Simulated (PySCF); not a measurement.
# CH3F3SeSi: the cost of one run

The runs use PySCF 2.14.0, with density-fitted response routines of our own; the level of theory stands in each step. All values are computed, except where a source is named. Atoms count from 0, in the outputs and in this text.

## (1) Starting geometry

9 atoms, charge 0, multiplicity 1; geometry from: GFN2-xTB. The atoms were then displaced at random by about 0.01 Å, so the start is not that level's minimum.

Bonds of the start (Å): F0–C1 1.34, C1–F2 1.34, C1–F3 1.33, C1–Se4 1.96, Se4–Si5 2.31, Si5–H6 1.46, Si5–H7 1.45, Si5–H8 1.44.

## (2) Optimising the geometry at PBE0-D3(BJ)/def2-SVP

The job: settings as JSON, then the geometry in Å.

```
{"job": {"xc": "PBE0", "basis": "def2-SVP", "d3": "d3bj", "grid": 1, "shake": 0.01, "kind": "geom"}, "charge": 0, "multiplicity": 1}
F     -0.884690     1.259740     0.744150
C     -1.454780     0.462590    -0.168680
F     -2.676370     0.927850    -0.464410
F     -1.566810    -0.715540     0.429760
Se    -0.361710     0.328930    -1.784040
Si     1.505940    -0.467180    -0.672490
H      1.921220     0.547650     0.292210
H      1.127530    -1.714610    -0.031090
H      2.447480    -0.646580    -1.748010
```

The run is started by

```console
$ OMP_NUM_THREADS=1 python probes_run.py task.json out
```

This one command runs all jobs of the session in turn.

**Question.** How long does this first job take on 1 thread of Arm Neoverse V1, shared host, and how much memory does it need?

About 35 s, with a peak of 0.51 GiB.
